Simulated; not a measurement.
# AcSi3 (AuCu3 type): from the first guess to the electronic structure, part 2 of 2

What volume does AcSi3 (AuCu3 type) take, and is it a metal or an insulator at this level? The pressure is brought towards zero step by step, and the electronic structure follows. The cell was built by placing the elements on the sites of a structure type; the runs don't test whether it is the stable form.

DFT PBEsol, scalar-relativistic, plane waves, PAW.

## (10) Stepping to 21.054 Å³/atom

Input file input.yaml:

```yaml
crystal:
  lattice:
    - [4.3832408148, 0.0, 0.0]
    - [0.0, 4.3832408148, 0.0]
    - [0.0, 0.0, 4.3832408148]
  atoms:
    - { symbol: Ac, position: [0.0, 0.0, 0.0] }
    - { symbol: Si, position: [0.0, 0.5, 0.5] }
    - { symbol: Si, position: [0.5, 0.5, 0.0] }
    - { symbol: Si, position: [0.5, 0.0, 0.5] }
basis:
  ecutwfc: 600
  ecutrho_ratio: 5
kpoints:
  mp_grid: { grid: [8, 8, 8] }
hamiltonian:
  xc: pbesol
scf:
  occupations: { method: gaussian, width: 0.05 }
output:
  forces: true
  stress: true
  eigenvalues: true
```

Launch:

```console
$ dft run input.yaml --threads 4 --pin off --max-ram 4096MiB --backend cpu --events-out ev --progress --plain --runs-dir out
```

Output, shortened:

```text
Warning: RAYON_NUM_THREADS=4 ignored (pool sized by the plan → 4); use --threads N
[...]
Pseudopotentials: kind: paw
Pseudopotential: Ac, paw, valence charge 21, recommended cutoff 590 eV (normal), Ac.paw
Pseudopotential: Si, paw, valence charge 4, recommended cutoff 420 eV (normal), Si.paw
Functional definition: PBEsol
[...]
Crystal: 4 atoms, lattice volume = 84.214 Å³
Basis set: ecut = 600 eV, 2801 PW (Γ), exchange–correlation on 80×80×80 points (8 copies of the dense FFT grid, shifted against one another)
Bands: 21, of which v1, the nominal top of the filled ones, is band 17 counted from 1 (16 counted from 0)
Symmetry: 48 space group operations
Space group: Pm-3m (ITA 221), of the structure as read, at distance tolerance 4.4e-5 Å
k-points: 35 of 512
[...]
SCF iter   1: F=—  HF=-17723.923452 eV  |F-HF|=—  |Δ(HF+E_count)|=         —  Δρ=3.23e-2  dr2=2.64e0  ethr=3.10e-3  ⟨swp⟩=10.9  Hψ=4798  notcnv=0
[...]
SCF iter   7: F=-17723.096417 eV  HF=-17723.096417 eV  |F-HF|=2.46e-9  |Δ(HF+E_count)|=   6.32e-8  Δρ=3.90e-6  dr2=9.38e-9  ethr=3.03e-10  ⟨swp⟩=10.5  Hψ=4558  notcnv=0
[...]
SCF converged after 7 iterations
Free energy (F): -17723.096417 eV
[...]
E sigma→0 (E₀):  -17723.094400 eV
Entropy (-TS):   -0.004034 eV (-1.009 meV/atom)
Fermi energy:    11.537542 eV
[...]
--- Forces (eV/Å), atoms counted from 1 ---
  atom   1  Ac    -0.00000000     0.00000000     0.00000000
  atom   2  Si    -0.00000000     0.00000000    -0.00000000
  atom   3  Si    -0.00000000    -0.00000000     0.00000000
  atom   4  Si    -0.00000000     0.00000000     0.00000000
[...]
--- Stress (GPa, compression-positive) ---
        0.001351      -0.000000       0.000000
        0.000000       0.001351       0.000000
        0.000000       0.000000       0.001351
  P = ⅓ Tr σ = 0.0014 GPa (0.014 kbar)
--- Band table (eV; the first three rows and the last of 35) ---
[... band rows left out ...]
[...]
```

It took 2.6 s on 4 threads of AMD EPYC 7R43 (Zen 3), shared host; peak memory 0.63 GiB.

Result: volume 21.054 Å³/atom, pressure 0.00 GPa, metallic.

## (11) The way to zero pressure

```tsv
step	level	mesh	relaxed	volume (Å³/atom)	pressure (GPa)
2	PBEsol	4×4×4	nothing	26.656	-10.66
3	PBEsol	4×4×4	nothing	25.323	-9.86
4	PBEsol	4×4×4	nothing	24.057	-8.28
5	PBEsol	4×4×4	nothing	22.854	-6.09
6	PBEsol	4×4×4	nothing	21.711	-3.27
7	PBEsol	4×4×4	nothing	20.702	-0.06
8	PBEsol	8×8×8	nothing	20.702	1.32
9	PBEsol	8×8×8	nothing	20.884	0.62
10	PBEsol	8×8×8	nothing	21.054	0.00
```

How the cell compares, before and after:

| cell as typed | before | after | change |
| --- | --- | --- | --- |
| a (Å) | 4.742 | 4.383 | -7.6 % |
| b (Å) | 4.742 | 4.383 | -7.6 % |
| c (Å) | 4.742 | 4.383 | -7.6 % |
| volume (Å³/atom) | 26.656 | 21.054 | -21.0 % |
| shortest distance (Å) | 3.353 | 3.099 | -7.6 % |
| space group | Pm-3m | Pm-3m | same |

## (12) A single point with the electronic structure

input.yaml, as its differences from that of step 10:

```diff
@@ -15,2 +15,7 @@
   mp_grid: { grid: [8, 8, 8] }
+  band_path:
+    path:
+      - [[0.0, 0.0, 0.0], [0.0, 0.5, 0.0], [0.5, 0.5, 0.0], [0.0, 0.0, 0.0], [0.5, 0.5, 0.5], [0.0, 0.5, 0.0]]
+      - [[0.5, 0.5, 0.5], [0.5, 0.5, 0.0]]
+    npoints: 14
 hamiltonian:
@@ -19,2 +24,3 @@
   occupations: { method: gaussian, width: 0.05 }
+  n_extra_bands: 14
 output:
@@ -23 +29,9 @@
   eigenvalues: true
+  populations: true
+  hubbard: { sites: [{ species: Ac, l: f }] }
+  dos: { projected: true, de: 0.02, nscf_kmesh: { grid: [12, 12, 12] } }
+  bader: false
+  write_density: true
+  write_potential: true
+  elf: true
+  volumetric_format: npy
```

Launch:

```console
$ dft run input.yaml --threads 4 --pin off --max-ram 4096MiB --backend cpu --events-out ev --progress --plain --runs-dir out
```

Output:

```text
Warning: RAYON_NUM_THREADS=4 ignored (pool sized by the plan → 4); use --threads N
Ac: projections on atomic orbitals take those of the free atom [Xe 4f14] 5d10 5f0 6s2 6p6 6d1 7s2, of charge +0.00 (hamiltonian.pseudopotentials.projection_atoms); the dataset's partial waves leave at most 8.6e-6 of an orbital's norm unspanned inside its sphere
scf.n_extra_bands = 14 over 17 filled bands (N_el = 33.0): the run solves 31 bands
Engine: dft, x86_64-unknown-linux-gnu
Pseudopotentials: kind: paw
Pseudopotential: Ac, paw, valence charge 21, recommended cutoff 590 eV (normal), Ac.paw
Pseudopotential: Si, paw, valence charge 4, recommended cutoff 420 eV (normal), Si.paw
Functional definition: PBEsol
  exchange = pbesol_x
  correlation = pbesol_c
Crystal: 4 atoms, lattice volume = 84.214 Å³
Basis set: ecut = 600 eV, 2801 PW (Γ), exchange–correlation on 80×80×80 points (8 copies of the dense FFT grid, shifted against one another)
Bands: 31, of which v1, the nominal top of the filled ones, is band 17 counted from 1 (16 counted from 0)
Symmetry: 48 space group operations
Space group: Pm-3m (ITA 221), of the structure as read, at distance tolerance 4.4e-5 Å
k-points: 35 of 512
Non-local potential: Ac, projectors of the file, l = 0: 3, l = 1: 3, l = 2: 3, l = 3: 3
Non-local potential: Si, projectors of the file, l = 0: 2, l = 1: 2, l = 2: 2
PAW form: soft (Blöchl's): semilocal exchange-correlation on the pseudo side does not see the compensation charge
PAW frozen core: Ac, regenerated for the run's functional, and the local potential with it (the file was generated under x = pbe(κ = 0.804, μ = 0.2195149727645171), c = pbe(β = 0.06672455060314922))
PAW frozen core: Si, regenerated for the run's functional, and the local potential with it (the file was generated under x = pbe(κ = 0.804, μ = 0.2195149727645171), c = pbe(β = 0.06672455060314922))
PAW one-centre angular grid: Ac, 590 points (default); XC on 64 Gauss nodes
PAW one-centre angular grid: Si, 110 points (default); XC on 64 Gauss nodes
Initial density: superposition of atomic densities (chi_scale 0.1, normalization cell, long waves kept (reshape's long-wave potential 0.00 eV rms))
Initial wavefunctions: pseudopotential atomic-orbital guess
Functional: x = pbesol(κ = 0.804, μ = 0.12345679012345678), c = pbesol(β = 0.046)
SCF iter   1: F=—  HF=-17723.923958 eV  |F-HF|=—  |Δ(HF+E_count)|=         —  Δρ=3.24e-2  dr2=2.65e0  ethr=3.10e-3  ⟨swp⟩=8.2  Hψ=6760  notcnv=0  defer=53
preconditioner: auto → Resta (q_TF=auto, 2.334 Å⁻¹)  ε∞=3.6  [insulator: Δε(μ)=0.120 eV  Ē_g=11.544 eV  σ=0.050 eV  W_gap=0.72  n_scr=18 (ndim 8)  ℏωp=18.5 eV  f_vac=0.000  D(μ)=1.42/eV (n_scr^D=6)  ε∞_Penn≈3.6]
SCF iter   2: F=—  HF=-17723.200437 eV  |F-HF|=—  |Δ(HF+E_count)|=   7.24e-1  Δρ=1.28e-2  dr2=3.23e-1  ethr=3.10e-3  ⟨swp⟩=3.2  Hψ=1821  notcnv=0  defer=299
preconditioner: auto → Kerker (q_TF=auto, 2.334 Å⁻¹)  [metal: Δε(μ)=0.016 eV  Ē_g=11.713 eV  σ=0.050 eV  W_gap=0.18  n_scr=18 (ndim 8)  ℏωp=18.5 eV  f_vac=0.000  D(μ)=3.82/eV (n_scr^D=26)]
SCF iter   3: F=—  HF=-17723.098113 eV  |F-HF|=—  |Δ(HF+E_count)|=   1.02e-1  Δρ=2.87e-3  dr2=6.41e-3  ethr=9.78e-4  ⟨swp⟩=2.9  Hψ=1343  notcnv=0  defer=299
SCF iter   4: F=—  HF=-17723.096581 eV  |F-HF|=—  |Δ(HF+E_count)|=   1.53e-3  Δρ=5.90e-4  dr2=5.89e-4  ethr=1.94e-5  ⟨swp⟩=2.2  Hψ=1264  notcnv=0  defer=297
SCF iter   5: F=—  HF=-17723.096426 eV  |F-HF|=—  |Δ(HF+E_count)|=   1.55e-4  Δρ=8.51e-5  dr2=7.75e-6  ethr=1.79e-6  ⟨swp⟩=2.1  Hψ=1068  notcnv=0  defer=297
SCF iter   6: F=—  HF=-17723.096417 eV  |F-HF|=—  |Δ(HF+E_count)|=   8.64e-6  Δρ=1.63e-5  dr2=4.10e-7  ethr=2.35e-8  ⟨swp⟩=2.3  Hψ=1343  notcnv=0  defer=297
SCF iter   7: F=-17723.096417 eV  HF=-17723.096417 eV  |F-HF|=3.82e-10  |Δ(HF+E_count)|=   8.75e-8  Δρ=3.43e-6  dr2=7.80e-9  ethr=3.03e-10  ⟨swp⟩=16.6  Hψ=9659  notcnv=0
SCF 1 converged in 7 iterations: F = -17723.096417 eV  dr2 = 7.80e-9
NSCF: frozen V_eff on 86 k-points
NSCF: frozen V_eff on 84 k-points
SCF converged after 7 iterations
Free energy (F): -17723.096417 eV
Harris-Foulkes:  -17723.096417 eV  (|F-HF|=3.82e-10)
Internal energy: -17723.092383 eV  (E = F + TS)
E sigma→0 (E₀):  -17723.094400 eV
Entropy (-TS):   -0.004034 eV (-1.008 meV/atom)
Fermi energy:    11.537543 eV
--- Per-component energies (eV) ---
  E_band       = -562.440167
  E_kinetic    = 517.339969
  E_local      = -3710.325041  (includes V_loc(G=0)·N_el)
  E_nonlocal   = 712.494054
  E_hartree    = 1363.823005
  E_xc         = -779.431480
  E_vxc        = -366.316131  (∫ρ·V_xc dr)
  E_paw        = -12974.244811  (= ΣΔE_a)
  E_vpaw       = -443.278924  (= ΣTr[D̂ρ^β])
  E_aug_tail   = 0.000658  (compensation charges beyond the density's cutoff)
  E_ewald      = -2853.081228
  E_core_change = 0.332491  (= ΣΔE_core)
  E_smearing   = -0.004034  (= −TS)
  E_closure    = 0.000000  (closes the sum)
  Σ components = -17723.096417   (vs F -17723.096417, Δ=0.00e0)
--- Forces (eV/Å), atoms counted from 1 ---
  atom   1  Ac    -0.00000000    -0.00000000    -0.00000000
  atom   2  Si     0.00000000    -0.00000000    -0.00000000
  atom   3  Si    -0.00000000    -0.00000000     0.00000000
  atom   4  Si     0.00000000    -0.00000000     0.00000000
  max |Σ_I F_I| component: 9.04e-31 eV/Å
--- Stress (GPa, compression-positive) ---
        0.001337       0.000000       0.000000
        0.000000       0.001337       0.000000
        0.000000       0.000000       0.001337
  P = ⅓ Tr σ = 0.0013 GPa (0.013 kbar)
--- Band table (eV; the first three rows and the last of 35) ---
  k-point 0: bands = ["-61.3723", "-61.3723", "-61.3686", "-61.3686", "-61.3686", "-22.4633", "-2.5316", "-2.5316", "-2.5316", "0.9770", "6.0664", "6.0664", "9.3404", "9.3404", "9.3404", "12.3578", "12.3578", "12.3578", "13.6292", "13.6292", "13.6292", "13.8305", "14.3819", "14.3819", "17.0011", "17.0011", "17.0011", "17.6767", "18.9355", "18.9355", "18.9355"]
  k-point 1: bands = ["-61.3723", "-61.3723", "-61.3686", "-61.3686", "-61.3686", "-22.4613", "-2.6777", "-2.5197", "-2.5197", "1.2114", "5.8885", "6.1602", "9.2420", "9.2420", "9.3843", "11.5744", "11.9041", "11.9041", "13.7078", "14.2399", "14.4669", "14.4669", "14.6525", "15.2962", "16.5258", "16.5258", "16.6619", "17.4328", "18.7256", "18.9298", "18.9298"]
  k-point 2: bands = ["-61.3723", "-61.3723", "-61.3686", "-61.3686", "-61.3686", "-22.4563", "-2.9821", "-2.4906", "-2.4906", "1.7966", "5.2992", "6.4275", "8.9689", "8.9689", "9.8586", "10.4138", "11.5542", "11.5542", "13.9304", "14.5606", "15.3285", "15.6327", "15.6327", "15.8970", "15.8970", "16.5076", "16.7987", "16.8691", "18.1789", "18.9639", "18.9639"]
  k-point 34: bands = ["-61.3723", "-61.3723", "-61.3686", "-61.3686", "-61.3686", "-22.4236", "-2.9237", "-2.9237", "-2.9237", "4.1430", "4.1430", "4.1430", "6.5782", "9.9647", "9.9647", "9.9647", "14.4920", "15.3678", "15.3678", "15.3678", "16.7259", "16.7259", "17.2958", "17.2958", "17.4311", "17.4311", "17.4311", "17.9173", "17.9173", "17.9173", "18.2198"]
--- Löwdin populations: 4 sites ---
  site symbol       q [e]
     0     Ac     21.8445
     1     Si      3.6789
     2     Si      3.6789
     3     Si      3.6789
  spilling = 0.003605 (of n_electrons = 33.000000)
--- Occupation matrices: 1 shell (Löwdin-built; ε = 2.00e-2, provisional) ---
  Ac0 f_5F: site group Oh (m-3m)
  Ac0 f_5F -      Tr n = 0.3672  λ = 0.040 0.040 0.040 0.051 0.065 0.065 0.065  [7× z3 0.14 (T1u 0.43) T1u(0.43)]
  Tr n, λ and their labels are of the run-group-symmetrised matrices; stabiliser: 96 of 96 elements of G0×{1,Θ} (closed), max defect 3.0e-16 at τ = 4.2e-3
```

Run time: 11 s. Hardware: 4 threads of AMD EPYC 7R43 (Zen 3), shared host; peak memory 0.69 GiB.

Read off: volume 21.054 Å³/atom, pressure 0.00 GPa, metallic.

From the band file, the three levels under and over the Fermi level at the path's corners (eV, zero at the Fermi level):

```tsv
point	filled	empty
Γ	-2.20 -2.20 -2.20	0.82 0.82 0.82
X	-2.98 -2.98 -2.50	0.02 0.02 0.74
M	-1.79 -0.69 -0.58	0.80 0.80 3.32
R	-1.57 -1.57 -1.57	2.95 3.83 3.83
```

Bands that cross the Fermi level on the path (counted from 0), with the number of crossings: 15: 6, 16: 13, 17: 2.

The density of states, summed over windows 1 eV wide (Fermi level at zero):

```tsv
from	to	total	Si 3p	Ac 6d	Ac 5f	Si 3s
-7	-6	2.23	0.28	0.38	0.10	1.28
-6	-5	1.13	0.11	0.22	0.06	0.69
-5	-4	0.18	0.09	0.02	0.01	0.05
-4	-3	1.33	0.86	0.19	0.06	0.10
-3	-2	2.66	1.65	0.67	0.08	0.12
-2	-1	2.99	1.84	0.65	0.15	0.18
-1	0	1.74	1.05	0.27	0.19	0.15
0	1	2.33	1.40	0.29	0.34	0.18
1	2	1.79	1.08	0.22	0.25	0.13
2	3	2.14	1.04	0.50	0.26	0.12
3	4	3.40	1.26	0.94	0.50	0.20
4	5	3.65	1.14	0.98	0.76	0.19
5	6	4.83	0.98	0.78	2.22	0.19
```

Below -7 eV the file holds 2.5 more states, down to its end at -10 eV.

How the shells are filled (orbitals counted by the eigenvalues of the occupation matrices):

```tsv
shell	channel	electrons	over 0.8	0.2 to 0.8	under 0.2
Ac 5f (atom 1)	each spin	0.37	0	0	7
```

Density in a lattice plane of the grid's cell (edges 4.38 and 4.38 Å, at 0.000 of the third edge), which holds Ac and Si.

Ten even steps from '0' (-0.04 e/Å³) to '9' (42.53 e/Å³):
```
222100000000000000000122
221000000000000000000012
100000000000000000000000
000000000000000000000000
000000000000000000000000
000000000000000000000000
000000000000000000000000
000000000000000000000000
000000000000000000000000
000000000000000000000000
000000000000000000000000
000000000000000000000000
000000000000000000000000
000000000000000000000000
000000000000000000000000
000000000000000000000000
100000000000000000000000
221000000000000000000012
222100000000000000000122
922100000000000000000122
```
Columns run along the first of these edges and rows up along the second, over one cell in 24 and 20 even steps from the bottom left corner. Atoms in the plane (fractional): Ac at (0.00, 0.00), Si at (0.50, 0.50).

ELF in the same plane.

Ten even steps from '0' (0.00) to '9' (0.80):
```
001578641111111114687510
124787631122322113678742
667886422234543222468876
888764323467776432346788
766543235789998753234566
333222468999999986422233
111124689998889998642111
111246899876667899864211
112357999755655799975321
112468999757975799986421
112357999755655799975321
111246899876667899864211
111124689998889998642111
333222468999999986422233
766543235789998753234566
888764323467776432346788
667886422234543222468876
124787631122322113678742
001578641111111114687510
000478742111111124787400
```
Columns run along the first of these edges and rows up along the second, over one cell in 24 and 20 even steps from the bottom left corner. Atoms in the plane (fractional): Ac at (0.00, 0.00), Si at (0.50, 0.50).

Both are smooth fields of the valence electrons: close to the nuclei they are not physical.

Outside the cores ELF peaks at 0.81 beside Si, off the lines to its neighbours, 1.0 Å from Si.

## (13) Summary of results

This closing draws on all 2 parts. Changes of volume or cell count from the first structure of part 1.

| quantity | value |
| --- | --- |
| space group | Pm-3m (No. 221) |
| conventional cell | a = 4.383 Å, b = 4.383 Å, c = 4.383 Å, α = 90.00°, β = 90.00°, γ = 90.00° |
| volume | 21.054 Å³/atom |
| pressure | 0.00 GPa |
| gap | none (metal) |
| states at the Fermi level | about 2.1 (mean within 0.5 eV; 3.1 at the level itself) per eV per cell |
| highest ELF outside the cores | 0.81, about 1.0 Å from Si |

In words: Over the 9 runs shown the cell moved from 26.66 to 21.05 Å³/atom, a change of -21.0 %, where the pressure is zero within 0.01 GPa. It comes out metallic; the largest share of the states at the Fermi level is Si 3p (62 % of the projected weight). Spin–orbit coupling is left out, though the cell holds Ac; in elements this heavy it can shift levels and gaps by tenths of an eV.
